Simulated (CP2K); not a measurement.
# SnH4 (SMILES [SnH4]): revPBE-D3(BJ)/TZV2P-MOLOPT-PBE-GTH (core potential), part 2 of 2

CP2K 2026.2. The steps go on from the part before.

## (3) The doublet cation at the same level

File job.inp:

```
&GLOBAL
  PROJECT_NAME job
  RUN_TYPE ENERGY
  PRINT_LEVEL MEDIUM
&END GLOBAL
&FORCE_EVAL
  METHOD QUICKSTEP
  &DFT
    BASIS_SET_FILE_NAME BASIS_MOLOPT_UZH
    POTENTIAL_FILE_NAME POTENTIAL_UZH
    CHARGE 1
    MULTIPLICITY 2
    UKS T
    &QS
      METHOD GPW
      EPS_DEFAULT 1.0E-10
    &END QS
    &MGRID
      CUTOFF 400
      REL_CUTOFF 50
      NGRIDS 4
    &END MGRID
    &POISSON
      PERIODIC NONE
      POISSON_SOLVER MULTIPOLE
    &END POISSON
    # SCF settings
    &SCF
      SCF_GUESS ATOMIC
      EPS_SCF 1.0E-06
      MAX_SCF 50
      &OT ON
        MINIMIZER DIIS
        PRECONDITIONER FULL_ALL
      &END OT
      &OUTER_SCF
        EPS_SCF 1.0E-06
        MAX_SCF 8
      &END OUTER_SCF
    &END SCF
    &XC
      &XC_FUNCTIONAL
        &PBE
          PARAMETRIZATION REVPBE
        &END PBE
      &END XC_FUNCTIONAL
      &VDW_POTENTIAL
        POTENTIAL_TYPE PAIR_POTENTIAL
        &PAIR_POTENTIAL
          TYPE DFTD3(BJ)
          PARAMETER_FILE_NAME dftd3.dat
          REFERENCE_FUNCTIONAL revPBE
          R_CUTOFF 15
        &END PAIR_POTENTIAL
      &END VDW_POTENTIAL
    &END XC
    # extra output
    &PRINT
      &MOMENTS
        PERIODIC F
        REFERENCE COM
        MAX_MOMENT 1
      &END MOMENTS
      &MO_CUBES
        NLUMO 5
        NHOMO -1
        WRITE_CUBE F
      &END MO_CUBES
      &HIRSHFELD OFF
      &END HIRSHFELD
    &END PRINT
  &END DFT
  &SUBSYS
    # vacuum box
    &CELL
      ABC [angstrom] 9.4 9.4 9.6
      PERIODIC NONE
    &END CELL
    &COORD
      UNIT bohr
      Sn     0.0000567     0.0000189     0.0000756
      H      1.5569831    -1.6128435     2.3110217
      H     -2.9547947     0.7623533     1.0263858
      H     -0.2207389    -1.8417460    -2.6314247
      H      1.6184937     2.6921794    -0.7060773
    &END COORD
    &TOPOLOGY
      &CENTER_COORDINATES
      &END CENTER_COORDINATES
    &END TOPOLOGY
    &KIND Sn
      BASIS_SET TZV2P-MOLOPT-PBE-GTH-q14
      POTENTIAL GTH-PBE-q14
    &END KIND
    &KIND H
      BASIS_SET TZV2P-MOLOPT-PBE-GTH-q1
      POTENTIAL GTH-PBE-q1
    &END KIND
  &END SUBSYS
&END FORCE_EVAL
```

On the command line:

```
$ OMP_NUM_THREADS=1 cp2k.psmp -i job.inp -o job.out
```

Output:

```text
CP2K| version string:                                       CP2K version 2026.2
 CP2K| Input file name                                                   job.inp

 GLOBAL| Basis set file name                                    BASIS_MOLOPT_UZH
 GLOBAL| Potential file name                                       POTENTIAL_UZH
 GLOBAL| Coordinate file name                                      __STD_INPUT__
 GLOBAL| Method name                                                        CP2K
 GLOBAL| Project name                                                        job
 GLOBAL| Run type                                                         ENERGY
 GLOBAL| FFT library                                                       FFTW3
 GLOBAL| Diagonalization library                                       ScaLAPACK
 GLOBAL| Global print level                                               MEDIUM
 GLOBAL| Total number of message passing processes                             1
 GLOBAL| Number of threads for this process                                    1
 GLOBAL| CPU model name                                                  UNKNOWN

 CELL| Volume [angstrom^3]:                                           848.256000
 CELL| Vector a [angstrom]:       9.400     0.000     0.000   |a| =     9.400000
 CELL| Vector b [angstrom]:       0.000     9.400     0.000   |b| =     9.400000
 CELL| Vector c [angstrom]:       0.000     0.000     9.600   |c| =     9.600000
 CELL| Angle (b,c), alpha [degree]:                                    90.000000
 CELL| Angle (a,c), beta  [degree]:                                    90.000000
 CELL| Angle (a,b), gamma [degree]:                                    90.000000
 CELL| Numerically orthorhombic:                                             YES
 CELL| Periodicity                                                          NONE

 GENERATE|  Preliminary Number of Bonds generated:                             0
 GENERATE|  Achieved consistency in connectivity generation.

 PW_GRID| Information for grid number                                          1
 PW_GRID| Cutoff [a.u.]                                                     34.5
 PW_GRID| spherical cutoff:                                                   NO
 PW_GRID|   Bounds   1              0      49                Points:          50
 PW_GRID|   Bounds   2              0      49                Points:          50
 PW_GRID|   Bounds   3              0      49                Points:          50
 PW_GRID| Volume element (a.u.^3)  0.4579E-01     Volume (a.u.^3)      5724.3153
 PW_GRID| Grid span                                                    HALFSPACE

 DFT| Spin unrestricted (spin-polarized) Kohn-Sham calculation               UKS
 DFT| Multiplicity                                                             2
 DFT| Number of spin states                                                    2
 DFT| Charge                                                                   1
 DFT| Self-interaction correction (SIC)                                       NO
 DFT| Cutoffs: density                                              1.000000E-10
 DFT|          gradient                                             1.000000E-10
 DFT|          tau                                                  1.000000E-10
 DFT|          cutoff_smoothing_range                               0.000000E+00
 DFT| XC density smoothing                                                  NONE
 DFT| XC derivatives                                                          PW

 FUNCTIONAL| PBE:

 vdW POTENTIAL|                                                   Pair Potential
 vdW POTENTIAL|          DFT-D3 (Version 3.1)
 vdW POTENTIAL|          Potential Form: S. Grimme et al, JCP 132: 154104 (2010)
 vdW POTENTIAL|          BJ Damping: S. Grimme et al, JCC 32: 1456 (2011)
 vdW POTENTIAL|          Cutoff Radius [Bohr]:                             28.35
 vdW POTENTIAL|          s6 Scaling Factor:                               1.0000
 vdW POTENTIAL|          a1 Damping Factor:                               0.5238
 vdW POTENTIAL|          s8 Scaling Factor:                               2.3550
 vdW POTENTIAL|          a2 Damping Factor:                               3.5016
 vdW POTENTIAL|          Cutoff for CN calculation:                   0.1000E-05

 QS| Method:                                                                 GPW
 QS| Density plane wave grid type                        NON-SPHERICAL FULLSPACE
 QS| Number of grid levels:                                                    4
 QS| Density cutoff [a.u.]:                                                200.0
 QS| Multi grid cutoff [a.u.]: 1) grid level                               200.0
 QS|                           2) grid level                                66.7
 QS|                           3) grid level                                22.2
 QS|                           4) grid level                                 7.4
 QS| Grid level progression factor:                                          3.0
 QS| Relative density cutoff [a.u.]:                                        25.0
 QS| Interaction thresholds: eps_pgf_orb:                                1.0E-05
 QS|                         eps_filter_matrix:                          0.0E+00
 QS|                         eps_core_charge:                            1.0E-12
 QS|                         eps_rho_gspace:                             1.0E-10
 QS|                         eps_rho_rspace:                             1.0E-10
 QS|                         eps_gvg_rspace:                             1.0E-05
 QS|                         eps_ppl:                                    1.0E-02
[... 147 lines left out ...]
  Step     Update method      Time    Convergence         Total energy    Change
[... 1 line left out ...]
  Decoupling Energy:                                               0.0998713494
[... 1 line left out ...]
  Decoupling Energy:                                               0.0898228291
[... 1 line left out ...]
  Decoupling Energy:                                               0.0910802462
[... 1 line left out ...]
  Decoupling Energy:                                               0.0910004674
[... 1 line left out ...]
  Decoupling Energy:                                               0.0904904580
[... 1 line left out ...]
  Decoupling Energy:                                               0.0902309052
[... 1 line left out ...]
  Decoupling Energy:                                               0.0901686854
[... 1 line left out ...]
  Decoupling Energy:                                               0.0902163875
[... 1 line left out ...]
  Decoupling Energy:                                               0.0902394273
[... 1 line left out ...]
  Decoupling Energy:                                               0.0902437934
[... 1 line left out ...]
  Decoupling Energy:                                               0.0902406494
[... 1 line left out ...]
  Decoupling Energy:                                               0.0902346077
[... 1 line left out ...]
  Decoupling Energy:                                               0.0902285896
[... 1 line left out ...]
  Decoupling Energy:                                               0.0902287768
[... 1 line left out ...]
  Decoupling Energy:                                               0.0902295291
[... 1 line left out ...]
  Decoupling Energy:                                               0.0902282963
[... 1 line left out ...]
  Decoupling Energy:                                               0.0902291075
[... 1 line left out ...]
  Decoupling Energy:                                               0.0902290126
[... 1 line left out ...]
  Decoupling Energy:                                               0.0902290070
[... 1 line left out ...]
  Decoupling Energy:                                               0.0902289852
    20 OT DIIS     0.15E+00    1.5     0.00000341       -69.4770533929 -1.77E-08
  Decoupling Energy:                                               0.0902290322
    21 OT DIIS     0.15E+00    1.5     0.00000183       -69.4770533965 -3.60E-09
  Decoupling Energy:                                               0.0902290320
    22 OT DIIS     0.15E+00    1.5     0.00000103       -69.4770533975 -9.73E-10
  Decoupling Energy:                                               0.0902290279
    23 OT DIIS     0.15E+00    1.5     0.00000084       -69.4770533981 -5.70E-10

  *** SCF run converged in    23 steps ***

  Electronic density on regular grids:        -16.9999999999        0.0000000001
  Core density on regular grids:               17.9999999985       -0.0000000015
  Total charge density on r-space grids:        0.9999999986
  Total charge density g-space grids:           0.9999999986

  Overlap energy of the core charge distribution:               0.00000009926846
  Self energy of the core charge distribution:               -112.98116646181231
  Core Hamiltonian energy:                                     33.50467093491453
  Hartree energy:                                              19.33520968437956
  Exchange-correlation energy:                                 -9.33093798353078
  Dispersion energy:                                           -0.00482967130251

  Total energy:                                               -69.47705339808304

  outer SCF iter =    1 RMS gradient =   0.84E-06 energy =        -69.4770533981
  outer SCF loop converged in   1 iterations or   23 steps

  Integrated spin density:                                          1.0000000000
  Integrated absolute spin density:                                 1.0864289097
  Ideal and single determinant S**2 :                    0.750000       0.754960

 !-----------------------------------------------------------------------------!
                     Mulliken Population Analysis

 #  Atom  Element  Kind  Atomic population (alpha,beta) Net charge  Spin moment
       1     Sn       1         6.669705     6.427059     0.903236     0.242645
       2     H        2         0.582316     0.393690     0.023994     0.188625
       3     H        2         0.583101     0.392071     0.024828     0.191030
       4     H        2         0.582723     0.392916     0.024360     0.189807
       5     H        2         0.582155     0.394263     0.023581     0.187892
 # Total charge and spin        9.000000     8.000000     1.000000     1.000000

 !-----------------------------------------------------------------------------!

 ELECTRIC/MAGNETIC MOMENTS
  Reference Point [Bohr]              9.54991770      8.45651394      9.23095928
  Charges
    Electronic=    -17.00000000    Core=    18.00000000    Total=     1.00000000
  Dipoles are based on the traditional operator.
  Dipole moment [Debye]
    X= -0.1196859E-01 Y=  0.9423161E-03 Z= -0.3998897E-05  Total=      0.0120056

  Eigenvalues of the occupied subspace spin            1
 ---------------------------------------------
      -1.23337969     -1.23335918     -1.23000787     -1.22714268
      -1.22140490     -0.74982236     -0.56705680     -0.55972474
      -0.55963778
 Fermi Energy [eV] :  -15.228518

  Eigenvalues of the occupied subspace spin            2
 ---------------------------------------------
      -1.23007216     -1.23005267     -1.22661023     -1.22577219
      -1.22185433     -0.73108987     -0.53658171     -0.53650320
 Fermi Energy [eV] :  -14.598995

  Using OT eigensolver for additional unoccupied orbitals spin            1
  Lowest Eigenvalues of the unoccupied subspace spin            1
 -----------------------------------------------------
 OT| Eigensolver reached convergence in 159 iterations
      -0.25760502     -0.23000240     -0.22721812     -0.22688678
      -0.13642670

  Using OT eigensolver for additional unoccupied orbitals spin            2
  Lowest Eigenvalues of the unoccupied subspace spin            2
 -----------------------------------------------------
 OT| Eigensolver reached convergence in 123 iterations
      -0.53372369     -0.23711611     -0.21536153     -0.21502774
      -0.21322406

 HOMO - LUMO gap [eV] :    8.218729
 HOMO - LUMO gap [eV] :    0.075634

 ENERGY| Total FORCE_EVAL ( QS ) energy [hartree]            -69.477053398083044

 MEMORY| Estimated peak process memory [MiB]                                 958

 -------------------------------------------------------------------------------
 ----                             MULTIGRID INFO                            ----
 -------------------------------------------------------------------------------
 count for grid        1:          14096          cutoff [a.u.]          200.00
 count for grid        2:          12463          cutoff [a.u.]           66.67
 count for grid        3:           6251          cutoff [a.u.]           22.22
 count for grid        4:           4820          cutoff [a.u.]            7.41
 total gridlevel count  :          37630

 -------------------------------------------------------------------------------
 -                                                                             -
 -                                T I M I N G                                  -
 -                                                                             -
 -------------------------------------------------------------------------------
 SUBROUTINE                       CALLS  ASD         SELF TIME        TOTAL TIME
                                MAXIMUM       AVERAGE  MAXIMUM  AVERAGE  MAXIMUM
 CP2K                                 1  1.0    0.135    0.135   36.549   36.549
 qs_energies                          1  2.0    0.000    0.000   36.076   36.076
 scf_env_do_scf                       1  3.0    0.000    0.000   34.813   34.813
 scf_env_do_scf_inner_loop           23  4.0    0.002    0.002   33.402   33.402
 qs_ks_update_qs_env                 24  5.0    0.000    0.000   29.456   29.456
 rebuild_ks_matrix                   23  6.0    0.000    0.000   29.454   29.454
 qs_ks_build_kohn_sham_matrix        23  7.0    0.002    0.002   29.454   29.454
 qs_vxc_create                       23  8.0    0.000    0.000   23.965   23.965
 xc_vxc_pw_create                    23  9.0    0.375    0.375   23.964   23.964
 fft_wrap_pw1pw2                    770 10.4    0.011    0.011   19.269   19.269
 fft_wrap_pw1pw2_200                488 11.9    0.131    0.131   18.465   18.465
 xc_rho_set_and_dset_create          23 10.0    0.370    0.370   14.700   14.700
 xc_pw_derive                       276 11.0    0.002    0.002   11.707   11.707
 fft3d_s                            771 12.3   11.359   11.359   11.367   11.367
 xc_functional_eval                  23 11.0    0.000    0.000    9.546    9.546
 -------------------------------------------------------------------------------

 -------------------------------------------------------------------------------
```

It took 37 s on 1 thread of Arm Neoverse V2, shared host; peak memory 0.93 GiB.

## (4) What came out

What follows sums up all 2 parts.

Level: revPBE-D3(BJ)/TZV2P-MOLOPT-PBE-GTH (core potential).

| quantity | value |
| --- | --- |
| singlet SnH4: total energy | -69.88880 Eh |
| singlet SnH4: dipole moment | 0.01 D |
| singlet SnH4: HOMO energy | -7.92 eV |
| singlet SnH4: LUMO energy | -0.23 eV |
| singlet SnH4: HOMO–LUMO gap | 7.69 eV |
| singlet SnH4: dispersion energy | -12.68 kJ/mol |
| doublet cation: total energy | -69.47705 Eh |
| doublet cation: HOMO energy (highest over α and β) | -14.60 eV |
| doublet cation: LUMO energy (lowest over α and β) | -14.52 eV |
| doublet cation: dispersion energy | -12.68 kJ/mol |
| doublet cation: ⟨S²⟩ | 0.755 |
| vertical ionisation energy (to the doublet cation) | 11.204 eV |

What this shows: The vertical ionisation energy comes to 11.20 eV (1081 kJ/mol). The negative HOMO energy of the first species, 7.92 eV, lies 3.29 eV below that difference.
